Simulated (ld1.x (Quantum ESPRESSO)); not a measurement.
**Promethium: generating and testing a PAW potential**

Do these settings give a usable potential? It is generated, then checked for transferability, scattering, ghosts and hardness.

Program: ld1.x (Quantum ESPRESSO) 7.5. Reference atom: PBE, scalar-relativistic, spherical and spin-unpolarised. All values are calculated.

## 1. Starting point

Typed settings, in words:

| Property | Result |
| --- | --- |
| element | promethium (Pm, Z = 61) |
| type | PAW |
| frozen core | [Kr] 4d10 |
| valence charge | 15 |
| reference configuration | 4f5 5s2 5p6 5d0 6s2 6p0 |
| partial waves | 5s (bound): rcut 1.85, rcutus 2.25 bohr; 6s (bound): rcut 1.85, rcutus 2.25 bohr; 5p (bound): rcut 2.25, rcutus 2.35 bohr; 6p (bound, empty): rcut 2.25, rcutus 2.35 bohr; 5d (bound, empty): rcut 2.80, rcutus 3.90 bohr; 5d channel at 0.2 Ry: rcut 2.80, rcutus 3.90 bohr; 4f (bound): rcut 1.20, rcutus 1.50 bohr; 4f channel at 0.2 Ry: rcut 1.20, rcutus 1.50 bohr |
| local potential | all-electron potential smoothed inside 2.50 bohr (lloc = -2) |
| core correction | a·sin(br)/r model core inside 0.58 bohr |
| augmentation charge | GAUSS, radius 1.10 bohr |

## 2. The generation run

File Pm.in:

```
 &input
   title='Pm', zed=61., rel=1, dft='PBE', iswitch=3,
   config='[Xe] 4f5 5d0 6s2 6p0',
   nld=4, rlderiv=4.25, eminld=-5.0, emaxld=5.0, deld=0.02
 /
 &inputp
   pseudotype=3, lpaw=.true., tm=.true., lloc=-2, rcloc=2.50,
   nlcc=.true., rcore=0.58,
   which_augfun='GAUSS', rmatch_augfun=1.10,
   file_pseudopw='Pm.UPF', file_wfcaegen='ae.wfc', file_wfcncgen='nc.wfc', file_beta='beta', file_chi='chi', file_wfcusgen='us.wfc'
 /
8
5S  1  0   2.00   0.00  1.85  2.25  0.0
6S  2  0   2.00   0.00  1.85  2.25  0.0
5P  2  1   6.00   0.00  2.25  2.35  0.0
6P  3  1   0.00   0.00  2.25  2.35  0.0
5D  3  2   0.00   0.00  2.80  3.90  0.0
5D  3  2   0.00   0.20  2.80  3.90  0.0
4F  4  3   5.00   0.00  1.20  1.50  0.0
4F  4  3   0.00   0.20  1.20  1.50  0.0
 &test
   configts(1)='4f5 5s2 5p6 5d0 6s2 6p0'
 /
```

Command:

```
$ ld1.x < Pm.in > Pm.out
```

The output, Pm.out (without the banner and most projector matrices):

```text
     Program LD1 v.7.5
     --------------------------- All-electron run ----------------------------

     Pm
     scalar relativistic calculation

     atomic number is 61.00
     dft =PBE   lsd =0 sic =0 latt =0  beta=0.20 tr2=1.0E-14
     Exchange-correlation= PBE
                           (   1   4   3   4   0   0   0)
     mesh =1259 r(mesh) = 100.89962 a.u. xmin = -7.00 dx = 0.01250
     1 Ry =  13.60569312 eV, c = 137.03599908

     n l     nl                  e(Ry)          e(Ha)          e(eV)
     1 0     1S 1( 2.00)     -3309.2406     -1654.6203    -45024.5119
     2 0     2S 1( 2.00)      -538.0379      -269.0189     -7320.3782
     2 1     2P 1( 6.00)      -480.4554      -240.2277     -6536.9290
     3 0     3S 1( 2.00)      -117.3281       -58.6640     -1596.3299
     3 1     3P 1( 6.00)       -99.2502       -49.6251     -1350.3677
     4 0     4S 1( 2.00)       -23.3280       -11.6640      -317.3940
     4 1     4P 1( 6.00)       -17.3969        -8.6985      -236.6970
     3 2     3D 1(10.00)       -74.4846       -37.2423     -1013.4152
     5 0     5S 1( 2.00)        -3.0775        -1.5388       -41.8717
     5 1     5P 1( 6.00)        -1.6663        -0.8331       -22.6710
     4 2     4D 1(10.00)        -9.0225        -4.5113      -122.7576
     4 3     4F 1( 5.00)        -0.1582        -0.0791        -2.1523
     5 2     5D 1( 0.00)        -0.1325        -0.0662        -1.8027
     6 0     6S 1( 2.00)        -0.2603        -0.1302        -3.5419
     6 1     6P 1( 0.00)        -0.0897        -0.0448        -1.2198

     final scf error:  5.3E-15 reached in  32 iterations

     Etot =  -20041.139296 Ry,  -10020.569648 Ha, -272673.591103 eV

     Ekin =   21377.325812 Ry,   10688.662906 Ha,  290853.334783 eV
     Encl =  -48731.525912 Ry,  -24365.762956 Ha, -663026.186974 eV
     Eh   =    7770.315099 Ry,    3885.157549 Ha,  105720.522701 eV
     Exc  =    -457.254295 Ry,    -228.627147 Ha,   -6221.261614 eV

     normalization and overlap integrals

     s(1S/1S) =  1.000000  <r> =   0.0232  <r2> =    0.0007  r(max) =   0.0148
     s(2S/2S) =  1.000000  <r> =   0.0990  <r2> =    0.0116  r(max) =   0.0843
     s(2P/2P) =  1.000000  <r> =   0.0871  <r2> =    0.0093  r(max) =   0.0673
     s(3S/3S) =  1.000000  <r> =   0.2605  <r2> =    0.0775  r(max) =   0.2379
     s(3P/3P) =  1.000000  <r> =   0.2588  <r2> =    0.0776  r(max) =   0.2350
     s(4S/4S) =  1.000000  <r> =   0.5929  <r2> =    0.3966  r(max) =   0.5497
     s(4P/4P) =  1.000000  <r> =   0.6278  <r2> =    0.4481  r(max) =   0.5779
     s(3D/3D) =  1.000000  <r> =   0.2362  <r2> =    0.0657  r(max) =   0.1924
     s(5S/5S) =  1.000000  <r> =   1.4405  <r2> =    2.3351  r(max) =   1.2861
     s(5P/5P) =  1.000000  <r> =   1.6938  <r2> =    3.2647  r(max) =   1.4574
     s(4D/4D) =  1.000000  <r> =   0.6882  <r2> =    0.5498  r(max) =   0.6000
     s(4F/4F) =  1.000000  <r> =   1.0687  <r2> =    1.6306  r(max) =   0.6387
     s(5D/5D) =  1.000000  <r> =   3.3295  <r2> =   13.9176  r(max) =   2.2015
     s(6S/6S) =  1.000000  <r> =   4.3769  <r2> =   21.7639  r(max) =   3.7215
     s(6P/6P) =  1.000000  <r> =   6.1009  <r2> =   42.8032  r(max) =   5.0235

     ------------------------ End of All-electron run ------------------------

     --------------------- Generating PAW atomic setup --------------------

      Generating local potential from pseudized AE potential:
      Matching radius rcloc =   2.5000
      Enforcing V''(0)=0 (lloc=-2)

      Local pseudo, rcloc= 2.495 Estimated cut-off energy=     5.21 Ry

      Computing core charge for nlcc:

       r > 0.59 : true rho core
       r < 0.59 : rho core = a sin(br)/r    a=  74.58  b=   3.65

      Integrated core pseudo-charge :  22.07
      Wfc-us  5S rcutus= 2.257  Estimated cut-off energy=    10.76 Ry
      Wfc-us  6S rcutus= 2.257  Estimated cut-off energy=    21.50 Ry
      Wfc-us  5P rcutus= 2.373  Estimated cut-off energy=    14.84 Ry
      Wfc-us  6P rcutus= 2.373  Estimated cut-off energy=    25.84 Ry
      Wfc-us  5D rcutus= 3.912  Estimated cut-off energy=     7.52 Ry
      Wfc-us  5D rcutus= 3.912  Estimated cut-off energy=    11.60 Ry
      Wfc-us  4F rcutus= 1.513  Estimated cut-off energy=    69.09 Ry
      Wfc-us  4F rcutus= 1.513  Estimated cut-off energy=    73.27 Ry

     Required augmentation: GAUSS   radius:    1.100000
     Message from routine us2paw:
     GAUSS augmentation functions are ususally harder than BESSEL; use BESSEL instead unless you have discontinuity in local potential

     Estimated PAW energy = -568.886062 Ryd

     The PAW screened D coefficients
     0.10657     0.25758     0.00000     0.00000     0.00000     0.00000
     0.00000     0.00000
     0.25758     0.03159     0.00000     0.00000     0.00000     0.00000
     0.00000     0.00000
     0.00000     0.00000    -0.98647    -0.20597     0.00000     0.00000
     0.00000     0.00000
     0.00000     0.00000    -0.20597    -0.08419     0.00000     0.00000
     0.00000     0.00000
     0.00000     0.00000     0.00000     0.00000    -0.13182    -0.06507
     0.00000     0.00000
     0.00000     0.00000     0.00000     0.00000    -0.06507    -0.04850
     0.00000     0.00000
     0.00000     0.00000     0.00000     0.00000     0.00000     0.00000
    -3.71686    -1.93346
     0.00000     0.00000     0.00000     0.00000     0.00000     0.00000
    -1.93346    -1.01102

     The PAW descreened D coefficients (US)
    -2.58886    -1.00359     0.00000     0.00000     0.00000     0.00000
     0.00000     0.00000
    -1.00359    -0.54096     0.00000     0.00000     0.00000     0.00000
     0.00000     0.00000
     0.00000     0.00000    -1.40501    -0.52016     0.00000     0.00000
     0.00000     0.00000
     0.00000     0.00000    -0.52016    -0.21814     0.00000     0.00000
     0.00000     0.00000
     0.00000     0.00000     0.00000     0.00000     1.74259     1.03153
     0.00000     0.00000
     0.00000     0.00000     0.00000     0.00000     1.03153     0.56843
     0.00000     0.00000
     0.00000     0.00000     0.00000     0.00000     0.00000     0.00000
    -2.39952    -1.16567
     0.00000     0.00000     0.00000     0.00000     0.00000     0.00000
    -1.16567    -0.56381

     ------------------- End of pseudopotential generation -------------------

     [... the all-electron block is printed once more ...]


     Computing logarithmic derivative in   4.24353
     Computing logarithmic derivative in   4.24353
     Computing the partial wave expansion
     R is outside the sphere for l=    0 j= 0.00
     R is outside the sphere for l=    0 j= 0.00
     R is outside the sphere for l=    1 j= 0.00
     R is outside the sphere for l=    1 j= 0.00
     R is outside the sphere for l=    2 j= 0.00
     R is outside the sphere for l=    2 j= 0.00
     R is outside the sphere for l=    3 j= 0.00
     R is outside the sphere for l=    3 j= 0.00

     ---------------------- Testing the pseudopotential ----------------------

     Pm
     scalar relativistic calculation

     atomic number is 61.00   valence charge is 15.00
     dft = SLA  PW   PBX  PBC   lsd =0 sic =0 latt =0  beta=0.20 tr2=1.0E-14
     mesh =1259 r(mesh) = 100.89962 xmin = -7.00 dx = 0.01250

     n l     nl             e AE (Ry)        e PS (Ry)    De AE-PS (Ry)
     4 3     4F   1( 5.00)       -0.15819       -0.15823        0.00004
     1 0     5S   1( 2.00)       -3.07751       -3.07759        0.00008
     2 1     5P   1( 6.00)       -1.66629       -1.66634        0.00006
     3 2     5D   1( 0.00)       -0.13249       -0.13251        0.00002
     2 0     6S   1( 2.00)       -0.26032       -0.26035        0.00003
     3 1     6P   1( 0.00)       -0.08965       -0.08968        0.00002

     eps = 8.2E-15  iter = 18

     Etot =  -20041.139296 Ry,  -10020.569648 Ha, -272673.591103 eV
     Etotps =  -568.886070 Ry,    -284.443035 Ha,   -7740.089293 eV

     Ekin =     265.847616 Ry,     132.923808 Ha,    3617.041078 eV
     Encl =    -500.975687 Ry,    -250.487843 Ha,   -6816.121454 eV
     Ehrt =     123.496298 Ry,      61.748149 Ha,    1680.252738 eV
     Ecxc =    -457.254298 Ry,    -228.627149 Ha,   -6221.261655 eV
     (Ecc =     -67.638469 Ry,     -33.819234 Ha,    -920.268246 eV)

     ---------------------- End of pseudopotential test ----------------------
```

Wall time 2 s (1 thread of Neoverse-V1, shared host). This counts the later configuration tests of the new file too.

Partial waves on a coarse radial grid (AE all-electron, PS pseudo):

| r (bohr) | 4f AE | 4f PS |
| --- | --- | --- |
| 0.195 | 0.2774 | 0.0045 |
| 0.390 | 0.7812 | 0.0599 |
| 0.585 | 0.9735 | 0.2248 |
| 0.780 | 0.9445 | 0.4638 |
| 0.975 | 0.8379 | 0.6491 |
| 1.170 | 0.7199 | 0.6870 |
| 1.365 | 0.6115 | 0.6113 |
| 1.560 | 0.5174 | 0.5174 |
| 1.755 | 0.4377 | 0.4377 |
| 1.950 | 0.3711 | 0.3711 |
| 2.145 | 0.3158 | 0.3158 |
| 2.340 | 0.2699 | 0.2699 |
| 2.535 | 0.2319 | 0.2319 |
| 2.730 | 0.2003 | 0.2003 |
| 2.925 | 0.1740 | 0.1740 |
| 3.120 | 0.1520 | 0.1520 |
| 3.315 | 0.1335 | 0.1335 |
| 3.510 | 0.1179 | 0.1179 |
| 3.705 | 0.1045 | 0.1045 |
| 3.900 | 0.0931 | 0.0931 |
| 4.095 | 0.0831 | 0.0831 |
| 4.290 | 0.0744 | 0.0744 |
| 4.485 | 0.0667 | 0.0667 |
| 4.680 | 0.0600 | 0.0600 |
| 4.875 | 0.0540 | 0.0540 |
| 5.070 | 0.0486 | 0.0486 |

## 3. Transferability test

File Pm.test.in:

```
 &input
   title='Pm', zed=61., rel=1, dft='PBE', iswitch=2,
   config='[Xe] 4f5 5d0 6s2 6p0'
 /
 &test
   file_pseudo='Pm.UPF', nconf=8,
   configts(1)='4f5 5s2 5p6 5d0 6s2 6p0',
   configts(2)='4f5 5s2 5p6 5d0 6s1 6p0',
   configts(3)='4f5 5s2 5p6 5d0 6s0 6p0',
   configts(4)='4f4 5s2 5p6 5d0 6s0 6p0',
   configts(5)='4f5 5s2 5p6 5d1 6s0 6p0',
   configts(6)='4f5 5s2 5p6 5d0 6s0 6p1',
   configts(7)='4f5 5s2 5p5 5d0 6s2 6p0',
   configts(8)='4f3 5s2 5p6 5d0 6s0 6p0'
 /
```

Command:

```
$ ld1.x < Pm.test.in > Pm.test.out
```

Pm.test.out, the pseudopotential blocks:

```text
     ---------------------- Testing the pseudopotential ----------------------

     Pm
     scalar relativistic calculation

     atomic number is 61.00   valence charge is 15.00
     dft =SLA  PW   PBX  PBC   lsd =0 sic =0 latt =0  beta=0.20 tr2=1.0E-14
     mesh =1259 r(mesh) = 100.89962 xmin = -7.00 dx = 0.01250

     n l     nl             e AE (Ry)        e PS (Ry)    De AE-PS (Ry)
     4 3     4F   1( 5.00)       -0.15819       -0.15823        0.00004
     1 0     5S   1( 2.00)       -3.07751       -3.07759        0.00008
     2 1     5P   1( 6.00)       -1.66629       -1.66634        0.00006
     3 2     5D   1( 0.00)       -0.13249       -0.13251        0.00002
     2 0     6S   1( 2.00)       -0.26032       -0.26035        0.00003
     3 1     6P   1( 0.00)       -0.08965       -0.08968        0.00002

     eps = 8.9E-15  iter =  8

     Etot =  -20041.139296 Ry,  -10020.569648 Ha, -272673.591103 eV
     Etotps =  -568.886067 Ry,    -284.443034 Ha,   -7740.089251 eV

     Ekin =     265.847624 Ry,     132.923812 Ha,    3617.041196 eV
     Encl =    -500.975692 Ry,    -250.487846 Ha,   -6816.121527 eV
     Ehrt =     123.496298 Ry,      61.748149 Ha,    1680.252739 eV
     Ecxc =    -457.254298 Ry,    -228.627149 Ha,   -6221.261658 eV
     (Ecc =     -67.638469 Ry,     -33.819234 Ha,    -920.268246 eV)

     ---------------------- End of pseudopotential test ----------------------

     ---------------------- Testing the pseudopotential ----------------------

     Pm
     [...]
     n l     nl             e AE (Ry)        e PS (Ry)    De AE-PS (Ry)
     4 3     4F   1( 5.00)       -0.59916       -0.60143        0.00226
     1 0     5S   1( 2.00)       -3.52342       -3.52244       -0.00099
     2 1     5P   1( 6.00)       -2.11112       -2.11117        0.00005
     3 2     5D   1( 0.00)       -0.53395       -0.53608        0.00212
     2 0     6S   1( 1.00)       -0.61079       -0.61050       -0.00029
     3 1     6P   1( 0.00)       -0.38764       -0.38751       -0.00013

     eps = 5.4E-15  iter = 16

     Etot =  -20040.707645 Ry,  -10020.353822 Ha, -272667.718180 eV
     Etotps =  -568.454351 Ry,    -284.227176 Ha,   -7734.215459 eV
     dEtot_ae =       0.431652 Ry
     dEtot_ps =       0.431716 Ry,   Delta E=      -0.000064 Ry

     [...]
     ---------------------- End of pseudopotential test ----------------------

     ---------------------- Testing the pseudopotential ----------------------

     Pm
     [...]
     n l     nl             e AE (Ry)        e PS (Ry)    De AE-PS (Ry)
     4 3     4F   1( 5.00)       -1.11651       -1.12126        0.00475
     1 0     5S   1( 2.00)       -4.04600       -4.04385       -0.00215
     2 1     5P   1( 6.00)       -2.62929       -2.62915       -0.00014
     3 2     5D   1( 0.00)       -0.99993       -1.00495        0.00501  !
     2 0     6S   1( 0.00)       -0.99884       -0.99785       -0.00100
     3 1     6P   1( 0.00)       -0.71435       -0.71349       -0.00086

     eps = 2.0E-15  iter = 15

     Etot =  -20039.903542 Ry,  -10019.951771 Ha, -272656.777802 eV
     Etotps =  -567.650561 Ry,    -283.825280 Ha,   -7723.279330 eV
     dEtot_ae =       1.235755 Ry
     dEtot_ps =       1.235506 Ry,   Delta E=       0.000248 Ry

     [...]
     ---------------------- End of pseudopotential test ----------------------
```

5 tests gave no usable energy difference (4f4 5s2 5p6 5d0 6s0 6p0; 4f5 5s2 5p6 5d1 6s0 6p0; 4f5 5s2 5p6 5d0 6s0 6p1; 4f5 5s2 5p5 5d0 6s2 6p0; others); the test run stopped with "negative rho".

Excitation and ionisation energies from 4f5 5s2 5p6 5d0 6s2 6p0, with the error of the potential.

| valence configuration | charge | ΔE all-electron (eV) | error AE − PS (meV) |
| --- | --- | --- | --- |
| 4f5 5s2 5p6 5d0 6s1 6p0 | +1 | 5.873 | -0.9 |
| 4f5 5s2 5p6 5d0 6s0 6p0 | +2 | 16.813 | +3.4 |

## 4. Logarithmic derivatives

Taken from the files of the generation run. The phase is arctan(r·u′/u) with u = r·R, unwrapped, with energies in Ry. A pole is an energy at which the radial function vanishes at the test radius. The pseudo phase is shifted by a multiple of π to meet the all-electron one at the reference energy. Levels narrower than the energy grid can be missing from the poles. The last column is the largest difference on the grid between −1 and +1 Ry.

| channel | radius (bohr) | reference (Ry) | poles AE | poles PS | window around the reference with phases within 0.05 rad (Ry) | largest difference near zero (rad) |
| --- | --- | --- | --- | --- | --- | --- |
| s | 4.24 | -0.26 | -3.07, 0.45, 3.82 | -3.07, 0.45, 3.78 | the whole range | 0.000 |
| p | 4.24 | -0.09 | -1.65, 1.10, 4.68 | -1.65, 1.10, 4.52 | below 2.5 | 0.000 |
| d | 4.24 | -0.13 | 0.08, 2.38 | 0.08, 2.13 | below 0.9 | 0.073 |
| f | 4.24 | -0.16 | -0.14, 1.67, 4.37 | -0.14, 1.68, 4.51 | below 2.6 | 0.000 |

Phases (rad) along the scan:

| E (Ry) | d AE | d PS | p AE | p PS |
| --- | --- | --- | --- | --- |
| -5.00 | 1.464 | 1.464 | 1.462 | 1.462 |
| -4.48 | 1.458 | 1.458 | 1.455 | 1.455 |
| -3.96 | 1.451 | 1.451 | 1.447 | 1.447 |
| -3.44 | 1.442 | 1.442 | 1.437 | 1.437 |
| -2.92 | 1.431 | 1.431 | 1.423 | 1.423 |
| -2.40 | 1.416 | 1.415 | 1.404 | 1.404 |
| -1.88 | 1.394 | 1.394 | 1.365 | 1.365 |
| -1.36 | 1.360 | 1.360 | -1.781 | -1.781 |
| -0.84 | 1.289 | 1.289 | -1.865 | -1.865 |
| -0.32 | 0.880 | 0.880 | -2.112 | -2.112 |
| 0.20 | -1.677 | -1.678 | -3.914 | -3.914 |
| 0.72 | -2.086 | -2.092 | -4.596 | -4.596 |
| 1.24 | -4.116 | -4.179 | -4.742 | -4.742 |
| 1.76 | -4.580 | -4.614 | -4.849 | -4.851 |
| 2.28 | -4.697 | -4.745 | -5.069 | -5.083 |
| 2.80 | -4.773 | -4.886 | -6.888 | -7.012 |
| 3.32 | -4.870 | -5.786 | -7.646 | -7.665 |
| 3.84 | -5.190 | -7.595 | -7.770 | -7.782 |
| 4.36 | -7.356 | -7.751 | -7.828 | -7.840 |
| 4.88 | -7.704 | -7.810 | -7.868 | -7.884 |

## 5. Cutoff and ghost test in a Bessel basis

This step uses the generator's waves and projectors in a separate script. Basis: spherical Bessel functions vanishing at 20 bohr, q² up to the cutoff; potential fixed at the reference.

All-electron valence levels (Ry): 5s -3.0775, 6s -0.2603, 5p -1.6663, 6p -0.0896, 5d -0.1325, 4f -0.1582. The lowest levels of each channel (Ry) by cutoff; the last column sums, over occupied levels, occupation times the distance from the level at 400 Ry. A positive value at high cutoff is not a bound level.

| cutoff (Ry) | s #1 | s #2 | p #1 | p #2 | d #1 | f #1 | Σ f·Δε (mRy) |
| --- | --- | --- | --- | --- | --- | --- | --- |
| 8 | -3.0701 | -0.2520 | -1.6317 | -0.0815 | -0.1324 | 0.0900 | 1480.5 |
| 12 | -3.0772 | -0.2579 | -1.6634 | -0.0865 | -0.1325 | 0.0900 | 1264.2 |
| 18 | -3.0774 | -0.2602 | -1.6660 | -0.0892 | -0.1325 | 0.0900 | 1243.4 |
| 25 | -3.0775 | -0.2603 | -1.6662 | -0.0896 | -0.1325 | 0.0899 | 1240.9 |
| 35 | -3.0775 | -0.2603 | -1.6663 | -0.0896 | -0.1325 | 0.0202 | 892.0 |
| 50 | -3.0775 | -0.2603 | -1.6663 | -0.0896 | -0.1325 | -0.1474 | 54.4 |
| 60 | -3.0775 | -0.2603 | -1.6663 | -0.0896 | -0.1325 | -0.1567 | 7.6 |
| 80 | -3.0775 | -0.2603 | -1.6663 | -0.0896 | -0.1325 | -0.1575 | 3.4 |
| 100 | -3.0775 | -0.2603 | -1.6663 | -0.0896 | -0.1325 | -0.1581 | 0.6 |
| 120 | -3.0775 | -0.2603 | -1.6663 | -0.0896 | -0.1325 | -0.1581 | 0.5 |
| 400 | -3.0775 | -0.2603 | -1.6663 | -0.0896 | -0.1325 | -0.1582 | 0.0 |

The sum stays within 10 mRy from 60 Ry and within 1 mRy from 100 Ry. The sum leaves out empty levels, which can need more. Ghost test: no level below the all-electron spectrum of its channel (s, p, d, f tested).

## 6. What came out

| quantity | value |
| --- | --- |
| cutoffs for 10 and 1 mRy, occupied levels | 60 Ry and 100 Ry |
| bound ghosts | none found |
| largest test error (AE − PS) | +3.4 meV, for 4f5 5s2 5p6 5d0 6s0 6p0 (5 tests unsolved) |
| largest phase difference near zero energy, channels read | 0.073 rad |
| lowest eigenvalue of the overlap (Bessel basis) | 0.098 (s) |

In words: The worst unpolarised test, 4f5 5s2 5p6 5d0 6s0 6p0, is off by 3.4 meV on 16.8 eV; by total energies transferability rates as very good where solved. The test run broke off, so later configurations gave nothing; the verdict rests on few tests. It counts as of middling hardness, with 60 Ry needed at the looser tolerance. The slowest occupied level is 4f: taken alone it needs 80 Ry to come within 1 mRy, against 18 Ry for 6s. No bound ghost shows below the valence levels. Of the channels read, d scatters worst near zero energy, by up to 0.07 rad. These are tests on the free atom; a crystal test is still owed.
